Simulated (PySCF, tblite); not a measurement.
# C₄H₁₀Ge₂O₂: geometry, infrared bands and NMR shifts

What infrared bands and NMR shifts should C₄H₁₀Ge₂O₂ (`[GeH3][GeH2][O]C1=COCC1`) show?

The runs use tblite 0.8.0 and PySCF 2.14.0, with density-fitted response routines of our own; the level of theory stands in each step. All values are computed, except where a source is named. Atoms are numbered from 0 throughout.

### Step 1. The starting structure

18 atoms, charge 0, multiplicity 1; geometry from: force field or distance geometry start.

Bonds of the start (Å): Ge0–Ge1 2.40, Ge1–O2 1.80, O2–C3 1.40, C3–C4 1.30, C4–O5 1.38, O5–C6 1.42, C6–C7 1.54, C7–C3 1.50, Ge0–H8 1.55, Ge0–H9 1.54, Ge0–H10 1.54, Ge1–H11 1.56, Ge1–H12 1.54, C4–H13 1.09, C6–H14 1.12, C6–H15 1.12, C7–H16 1.11, C7–H17 1.12.

### Step 2. Optimising the geometry with GFN2-xTB

What the job is given:

```
{"job": {"kind": "relax", "xc": "GFN2-xTB", "basis": "xTB"}, "charge": 0, "multiplicity": 1}
Ge     2.685200     0.252300     1.101000
Ge     1.783800    -1.234500    -0.555000
O      0.632500    -0.358700    -1.619200
C     -0.625800     0.098900    -1.193700
C     -1.455200     0.759600    -1.946700
O     -2.623800     1.066700    -1.280500
C     -2.583100     0.567500     0.046700
C     -1.207400    -0.114800     0.175400
H      1.579800     0.651200     2.116700
H      3.217100     1.524400     0.405200
H      3.827000    -0.450800     1.859400
H      1.068800    -2.431600     0.145600
H      2.955500    -1.775700    -1.394800
H     -1.254700     1.037600    -2.984300
H     -2.680700     1.410800     0.776200
H     -3.410900    -0.164200     0.211600
H     -0.591000     0.377400     0.950000
H     -1.325700    -1.209900     0.383200
```

Started as:

```sh
$ OMP_NUM_THREADS=1 python probes_run.py task.json out
```

This one command runs all jobs of the session in turn.

The program printed:

```text
step      E/eV     max force
  0    -697.70911    2.840
  1    -697.81506    2.082
  2    -697.89461    0.666
  3    -697.97309    0.815
  4    -698.02029    0.697
  5    -698.04072    0.332
  6    -698.05837    0.324
  7    -698.07470    0.438
  8    -698.08577    0.275
  9    -698.09345    0.211
 10    -698.10083    0.265
 11    -698.10809    0.336
 12    -698.11348    0.219
 13    -698.11627    0.098
 14    -698.11797    0.107
 15    -698.11966    0.146
 16    -698.12124    0.124
 17    -698.12229    0.066
 18    -698.12276    0.048
 19    -698.12302    0.040
 20    -698.12328    0.042
 21    -698.12367    0.061
 22    -698.12421    0.094
 23    -698.12484    0.095
 24    -698.12539    0.062
 25    -698.12581    0.059
 26    -698.12616    0.044
 27    -698.12649    0.056
 28    -698.12683    0.056
 29    -698.12718    0.049
 30    -698.12756    0.052
 31    -698.12798    0.056
 32    -698.12845    0.067
 33    -698.12893    0.073
 34    -698.12940    0.070
 35    -698.12983    0.050
 36    -698.13019    0.050
 37    -698.13046    0.036
 38    -698.13068    0.038
 39    -698.13085    0.030
 40    -698.13100    0.035
 41    -698.13113    0.026
 42    -698.13125    0.025
 43    -698.13135    0.021
 44    -698.13141    0.022
 45    -698.13147    0.018
 46    -698.13153    0.022
 47    -698.13161    0.025
 48    -698.13168    0.021
 49    -698.13173    0.017
 50    -698.13176    0.012
 51    -698.13179    0.015
 52    -698.13183    0.018
 53    -698.13191    0.030
 54    -698.13204    0.043
 55    -698.13221    0.045
 56    -698.13237    0.032
 57    -698.13251    0.027
 58    -698.13264    0.031
 59    -698.13282    0.043
 60    -698.13310    0.065
 61    -698.13350    0.081
 62    -698.13395    0.072
 63    -698.13440    0.048
 64    -698.13473    0.039
 65    -698.13500    0.053
 66    -698.13537    0.064
 67    -698.13589    0.061
 68    -698.13657    0.066
 69    -698.13713    0.058
 70    -698.13717    0.138
 71    -698.13806    0.088
 72    -698.13858    0.049
 73    -698.13953    0.052
 74    -698.14044    0.068
 75    -698.14133    0.088
 76    -698.14232    0.058
 77    -698.14270    0.143
 78    -698.14426    0.079
 79    -698.14592    0.085
 80    -698.14928    0.145
 81    -698.15114    0.094
 82    -698.15280    0.104
 83    -698.15342    0.184
 84    -698.15624    0.066
 85    -698.15733    0.062
 86    -698.15862    0.061
 87    -698.15904    0.053
 88    -698.15951    0.050
 89    -698.16021    0.060
 90    -698.16051    0.041
 91    -698.16079    0.033
 92    -698.16107    0.032
 93    -698.16132    0.036
 94    -698.16154    0.037
 95    -698.16173    0.038
 96    -698.16195    0.029
 97    -698.16224    0.042
 98    -698.16264    0.050
 99    -698.16308    0.057
100    -698.16348    0.048
101    -698.16375    0.031
102    -698.16392    0.030
103    -698.16406    0.028
104    -698.16421    0.028
105    -698.16433    0.026
106    -698.16445    0.022
107    -698.16455    0.023
108    -698.16464    0.024
109    -698.16472    0.020
110    -698.16480    0.026
111    -698.16488    0.029
112    -698.16498    0.027
113    -698.16511    0.027
114    -698.16527    0.030
115    -698.16538    0.018
116    -698.16543    0.012
117    -698.16546    0.013
118    -698.16549    0.012
119    -698.16552    0.017
120    -698.16556    0.017
121    -698.16560    0.015
122    -698.16565    0.014
123    -698.16570    0.016
124    -698.16574    0.014
125    -698.16578    0.011
126    -698.16580    0.008
```

Relaxation path: (not every step is listed)

| step | energy from step 0 (eV) | largest force (eV/Å) |
| --- | --- | --- |
| 0 | 0.0000 | 2.8400 |
| 1 | -0.1060 | 2.0817 |
| 2 | -0.1855 | 0.6659 |
| 3 | -0.2640 | 0.8148 |
| 4 | -0.3112 | 0.6974 |
| 5 | -0.3316 | 0.3317 |
| 6 | -0.3493 | 0.3240 |
| 7 | -0.3656 | 0.4383 |
| 8 | -0.3767 | 0.2755 |
| 19 | -0.4139 | 0.0398 |
| 30 | -0.4185 | 0.0524 |
| 41 | -0.4220 | 0.0256 |
| 52 | -0.4227 | 0.0177 |
| 63 | -0.4253 | 0.0477 |
| 74 | -0.4313 | 0.0682 |
| 85 | -0.4482 | 0.0620 |
| 96 | -0.4528 | 0.0292 |
| 107 | -0.4554 | 0.0232 |
| 118 | -0.4564 | 0.0117 |
| 121 | -0.4565 | 0.0153 |
| 122 | -0.4565 | 0.0136 |
| 123 | -0.4566 | 0.0156 |
| 124 | -0.4566 | 0.0144 |
| 125 | -0.4567 | 0.0110 |
| 126 | -0.4567 | 0.0083 |

Distances of close pairs at the start and the end, largest changes first:

| bond | before (Å) | after (Å) | change (Å) |
| --- | --- | --- | --- |
| O2–C3 | 1.405 | 1.353 | -0.052 |
| Ge0–H8 | 1.553 | 1.503 | -0.050 |
| Ge0–H9 | 1.544 | 1.501 | -0.044 |
| Ge0–H10 | 1.541 | 1.498 | -0.043 |
| Ge1–H11 | 1.560 | 1.526 | -0.035 |
| Ge1–H12 | 1.540 | 1.506 | -0.034 |
| C7–H17 | 1.121 | 1.092 | -0.029 |
| C3–C4 | 1.301 | 1.329 | +0.028 |

The next job starts from the end point, and lists it.

### Step 3. Infrared spectrum with GFN2-xTB

What the job is given:

```
{"job": {"kind": "ir", "xc": "GFN2-xTB", "basis": "xTB"}, "charge": 0, "multiplicity": 1}
Ge     2.418661     0.370312     1.003867
Ge     1.807459    -1.441590    -0.436517
O      0.482420    -0.940166    -1.513147
C     -0.560314    -0.159094    -1.148388
C     -1.105867     0.830946    -1.846988
O     -2.181302     1.418700    -1.232616
C     -2.376176     0.770026     0.025845
C     -1.308240    -0.325138     0.153424
H      2.069358     0.098829     2.440433
H      1.699130     1.639376     0.652605
H      3.877166     0.711734     1.002497
H      1.309541    -2.679898     0.302700
H      2.771440    -1.909999    -1.494131
H     -0.848687     1.225901    -2.810112
H     -2.294147     1.528875     0.810309
H     -3.391910     0.363401     0.039887
H     -0.640911    -0.169120     1.011792
H     -1.736380    -1.326779     0.235367
```

The program printed:

```text
mode    cm-1     km/mol
  1      21.3      0.36
  2      39.1      1.22
  3      76.3      1.43
  4      85.4      0.48
  5     106.8      0.67
  6     140.6      4.31
  7     247.9      5.21
  8     290.4     12.91
  9     313.9     36.93
 10     342.5     25.33
 11     404.3     18.53
 12     422.9      6.39
 13     444.3     10.90
 14     487.5     28.70
 15     615.6    267.17
 16     632.6    164.09
 17     671.9    381.13
 18     740.4    186.45
 19     756.4    330.10
 20     770.9     22.44
 21     846.5     18.29
 22     847.8     50.94
 23     859.3     88.67
 24     864.7    135.93
 25     925.0     33.64
 26     958.4     44.10
 27    1038.0      1.96
 28    1046.0     23.57
 29    1108.0    118.31
 30    1144.2      3.58
 31    1181.2    188.03
 32    1196.9      0.67
 33    1227.7     30.69
 34    1280.4    213.82
 35    1320.2     23.71
 36    1455.9      0.87
 37    1484.9      1.56
 38    1724.7      0.94
 39    1786.8    394.92
 40    1922.5    110.65
 41    1948.0    479.46
 42    2014.7    514.79
 43    2033.9    538.27
 44    2867.6     78.44
 45    2922.9     40.99
 46    2947.7     36.86
 47    2958.4     29.53
 48    3165.8     11.31
```

The strongest bands and the atoms that carry them (share of the mass-weighted mode):

| cm⁻¹ | km/mol | atoms |
| --- | --- | --- |
| 616 | 267.2 | H12 46 %, O2 26 % |
| 672 | 381.1 | H12 21 %, H11 15 %, O2 11 % |
| 756 | 330.1 | H12 28 %, H11 20 %, H8 11 %, H9 11 % |
| 1280 | 213.8 | C3 40 %, C7 25 % |
| 1787 | 394.9 | H11 94 % |
| 1948 | 479.5 | H12 85 % |
| 2015 | 514.8 | H8 49 %, H9 43 % |
| 2034 | 538.3 | H10 69 %, H9 26 % |

### Step 4. Nuclear shieldings: PBE0/pcSseg-1

Same as in step 3 but for these lines:

```diff
@@ -1,2 +1,2 @@
-{"job": {"kind": "ir", "xc": "GFN2-xTB", "basis": "xTB"}, "charge": 0, "multiplicity": 1}
+{"job": {"kind": "nmr", "xc": "PBE0", "basis": "pcSseg-1"}, "charge": 0, "multiplicity": 1}
 Ge     2.418661     0.370312     1.003867
```

Level: GIAO PBE0/pcSseg-1 NMR shielding, non-relativistic, gas phase.

The program printed:

```text
coarse grid: 70632 points
cycle   1  E = -4461.3334902486  dE = -1.239e-01  |g| = 1.404e+00  |ddm| = 4.116e+00
cycle   2  E = -4461.0618268897  dE =  2.717e-01  |g| = 1.793e+00  |ddm| = 2.117e+00
cycle   3  E = -4461.4940570213  dE = -4.322e-01  |g| = 3.522e-01  |ddm| = 1.673e+00
cycle   4  E = -4461.5149092537  dE = -2.085e-02  |g| = 9.834e-02  |ddm| = 2.955e-01
cycle   5  E = -4461.5159831947  dE = -1.074e-03  |g| = 3.336e-02  |ddm| = 9.777e-02
cycle   6  E = -4461.5161934673  dE = -2.103e-04  |g| = 1.302e-02  |ddm| = 3.942e-02
cycle   7  E = -4461.5162267920  dE = -3.332e-05  |g| = 2.114e-03  |ddm| = 1.177e-02
cycle   8  E = -4461.5162278890  dE = -1.097e-06  |g| = 5.551e-04  |ddm| = 2.485e-03
final grid: 147048 points
cycle   9  E = -4461.5162071728  dE = -5.122e-08  |g| = 7.512e-04  |ddm| = 2.730e-03
cycle  10  E = -4461.5162069624  dE =  2.104e-07  |g| = 1.206e-03  |ddm| = 1.685e-03
cycle  11  E = -4461.5162072957  dE = -3.333e-07  |g| = 1.993e-04  |ddm| = 1.117e-03
cycle  12  E = -4461.5162073038  dE = -8.087e-09  |g| = 1.844e-05  |ddm| = 1.804e-04
cycle  13  E = -4461.5162073038  dE = -4.911e-11  |g| = 8.591e-06  |ddm| = 2.214e-05
converged SCF energy = -4461.5162073038

GIAO shielding tensors (ppm)
atom      isotropic    diamagn.    paramagn.     s11        s22        s33       span
  0 Ge    1708.667    2757.420   -1048.753   1678.557   1716.219   1731.224     52.667
  1 Ge    1375.177    2755.433   -1380.256   1198.397   1304.769   1622.365    423.968
  2 O      284.655     403.768    -119.113    173.849    305.287    374.828    200.979
  3 C       44.802     254.660    -209.857    -42.441     80.153     96.694    139.136
  4 C       50.303     253.895    -203.593    -29.899     80.316    100.491    130.390
  5 O      256.864     396.804    -139.941    203.678    237.462    329.451    125.772
  6 C      117.689     245.431    -127.742     78.735    104.458    169.874     91.139
  7 C      150.607     252.306    -101.699    127.817    154.951    169.052     41.235
  8 H       28.454      29.624      -1.169     21.657     23.100     40.605     18.948
  9 H       28.034      30.245      -2.212     20.538     24.236     39.326     18.788
 10 H       28.485      28.901      -0.416     21.310     22.488     41.657     20.347
 11 H       25.996      28.888      -2.892     19.485     21.713     36.791     17.306
 12 H       26.335      28.425      -2.090     19.269     21.920     37.817     18.548
 13 H       25.552      31.362      -5.811     23.841     24.217     28.597      4.756
 14 H       27.214      29.603      -2.389     23.099     26.838     31.706      8.607
 15 H       27.158      27.922      -0.764     22.355     26.604     32.514     10.159
 16 H       29.082      34.095      -5.013     24.342     28.949     33.955      9.613
 17 H       28.741      30.943      -2.202     24.335     28.062     33.826      9.492
```

Wall time 81 s (1 thread of Arm Neoverse V1, shared host); peak memory 1.1 GiB.

Shifts follow as δ = σ(reference) − σ, with reference shieldings (ppm) from runs at the same level and on the same kind of geometry: 1H TMS 31.72, 13C TMS 186.9, 17O H2O 336.1, 73Ge GeMe4 1331. The references are single molecules in the gas phase, so shifts against H2O, NH3, PH3, H3PO4 or CFCl3 are not on the usual liquid scales and can be off by tens of ppm. Atoms listed in one row are averaged.

| atoms | environment | σ (ppm) | δ (ppm) |
| --- | --- | --- | --- |
| C3 | alkene carbon bearing oxygen | 44.8 | 142.1 |
| C4 | alkene carbon bearing oxygen | 50.3 | 136.6 |
| C6 | sp3 CH2 bonded to O | 117.7 | 69.2 |
| C7 | allylic sp3 CH2 | 150.6 | 36.3 |
| H13 | hydrogen on an alkene carbon bearing oxygen | 25.55 | 6.17 |
| H11, H12 | hydrogen on a germanium bonded to Ge, O | 26.17 | 5.55 |
| H14, H15 | hydrogen on an sp3 CH2 bonded to O | 27.19 | 4.53 |
| H8, H9, H10 | hydrogen on a germanium bonded to Ge | 28.32 | 3.39 |
| H16, H17 | hydrogen on an allylic sp3 CH2 | 28.91 | 2.81 |
| Ge1 | germanium bonded to Ge, O, 2 H | 1375 | -44 |
| Ge0 | germanium bonded to Ge, 3 H | 1709 | -378 |
| O5 | ether oxygen | 256.9 | 79.2 |
| O2 | oxygen bonded to C, Ge | 284.7 | 51.4 |

The run also stored atomic charges by several schemes (e):

| atoms | Mulliken | IAO | Hirshfeld | ESP fit |
| --- | --- | --- | --- | --- |
| Ge0 | -0.09 | 0.17 | 0.20 | 0.04 |
| Ge1 | 0.47 | 0.62 | 0.33 | 0.38 |
| O2 | -0.69 | -0.55 | -0.22 | -0.44 |
| C3 | 0.05 | 0.12 | 0.02 | 0.25 |
| C4 | 0.20 | -0.02 | -0.02 | -0.22 |
| O5 | -0.49 | -0.36 | -0.14 | -0.26 |
| C6 | 0.10 | -0.06 | 0.01 | -0.09 |
| C7 | -0.27 | -0.30 | -0.08 | 0.06 |

Mayer bond orders: Ge0–Ge1 0.89, Ge1–O2 0.76, O2–C3 0.96, C3–C4 1.76, C4–O5 0.98, O5–C6 0.90, C6–C7 1.04, C7–C3 1.05.

Ring of atoms C3, C4, O5, C6, C7: NICS(0) -5.0, NICS(1) -1.8, NICS(1)zz -1.4 ppm (means of both faces).

Orbitals, density, ELF and potential are computed afterwards from the orbital file.

Frontier orbitals at PBE0/pcSseg-1, with the share of their density that lies nearest to each atom:

| orbital | energy (eV) | lies on |
| --- | --- | --- |
| HOMO | -5.49 | C3, C4 about 23 % each; O5 24 %; O2 13 % |
| LUMO | -0.55 | Ge1 26 %; Ge0 12 %; H9, H11, H12 about 11 % each |

ELF in a plane through or near 5 of the atoms.

Ten even steps from ' ' (0.00) to '@' (1.00):
```
                                                        
                                                        
                                                        
              ..::::                                    
            ..==##++::            ==%%%%++              
          ....**##**--..        ..@@@@@@@@..            
      ..--------..::----        ..@@@@@@@@..            
      ::**##++::****..--          **@@%%**              
      ::++**++::**++..--      ....====----..            
        ..::--==--==**--    ::==::::++##==              
            ::**%%%%**--  ::**##--  ::++==..            
            ..==::::..::==++--##++==....--..            
            ::++::::..==######..%%%%--                  
          **@@@@@@==::++++++##--**##++..                
        ..@@@@@@@@%%..::%%%%**....++++::                
          %%@@@@@@@@    ++**--    ....                  
          ::%%@@@@##    ....                            
              ::::                                      
                                                        
                                                        
```
The map spans 12.7 Å across and 9.8 Å up, centred on the molecule. Atoms in the plane (x, y in Å): Ge0 (-2.4, 1.1), O2 (-0.4, -1.7), C3 (0.7, -0.9), H12 (-2.8, -2.3), H14 (2.3, 1.7).

log10 of the density (e/Å³) in the same plane.

Ten even steps from '0' (-4.0) to '9' (1.6):
```
0000000000000000000000000000
0000000111100000000000000000
0000011222210000000000000000
0000123333322100122221000000
0001233444432211234432100000
0012344566543322355553210000
0013445666654333457754320000
0023456799654444567764321000
0023456798654445567765421000
0012345666654456667765421000
0012344566655567666765421000
0001234567666679766554320000
0001234667767877765543210000
0001245666668976655432000000
0001245776567765444321000000
0001234555445544333210000000
0000123444333432221100000000
0000012222211110000000000000
0000001111100000000000000000
0000000000000000000000000000
```
The map spans 12.7 Å across and 9.8 Å up, centred on the molecule. Atoms in the plane (x, y in Å): Ge0 (-2.4, 1.1), O2 (-0.4, -1.7), C3 (0.7, -0.9), H12 (-2.8, -2.3), H14 (2.3, 1.7).

On the surface of density 0.002 e/bohr³ the electrostatic potential runs from -1.41 V near O5 to 1.39 V near Ge1.

### Step 5. Outcome

```
                                                              quantity                             value
                             strongest single infrared mode (GFN2-xTB)             2034 cm⁻¹, 538 km/mol
                                          zero-point energy (GFN2-xTB)                     75.3 kcal/mol
                                13C shifts against TMS (PBE0/pcSseg-1)      142.1, 136.6, 69.2, 36.3 ppm
1H shifts against TMS (PBE0/pcSseg-1, means over atoms taken as alike)  6.17, 5.55, 4.53, 3.39, 2.81 ppm
                             73Ge shifts against GeMe4 (PBE0/pcSseg-1)                     -44, -378 ppm
                                17O shifts against H2O (PBE0/pcSseg-1)                    79.2, 51.4 ppm
                                 surface potential, least and greatest                -1.41 V and 1.39 V
```

**Reading.** The optimisation took 126 steps and gained 0.457 eV; among the close pairs (by a distance rule), O2–C3 changed most, from 1.405 to 1.353 Å. No mode is imaginary among the 48: a minimum at this level. The strongest single mode, at 2034 cm⁻¹, moves mainly H10. GFN2-xTB is a fitted tight-binding method: band positions and strengths are rough. Its intensities can rank the bands wrongly. H13 (hydrogen on an alkene carbon bearing oxygen) lies farthest downfield among hydrogen, at 6.17 ppm; olefinic region. At PBE0/pcSseg-1: The largest span, 424 ppm, is at Ge1, where the paramagnetic term is -1380 ppm. At PBE0/pcSseg-1, counted by nearest atom on the grid, the HOMO lies on C3, C4 about 23 % each; O5 24 %, the LUMO on Ge1 26 %; Ge0 12 %. Spin-orbit coupling is left out, which matters for shieldings and couplings at and beside the heavy atoms.
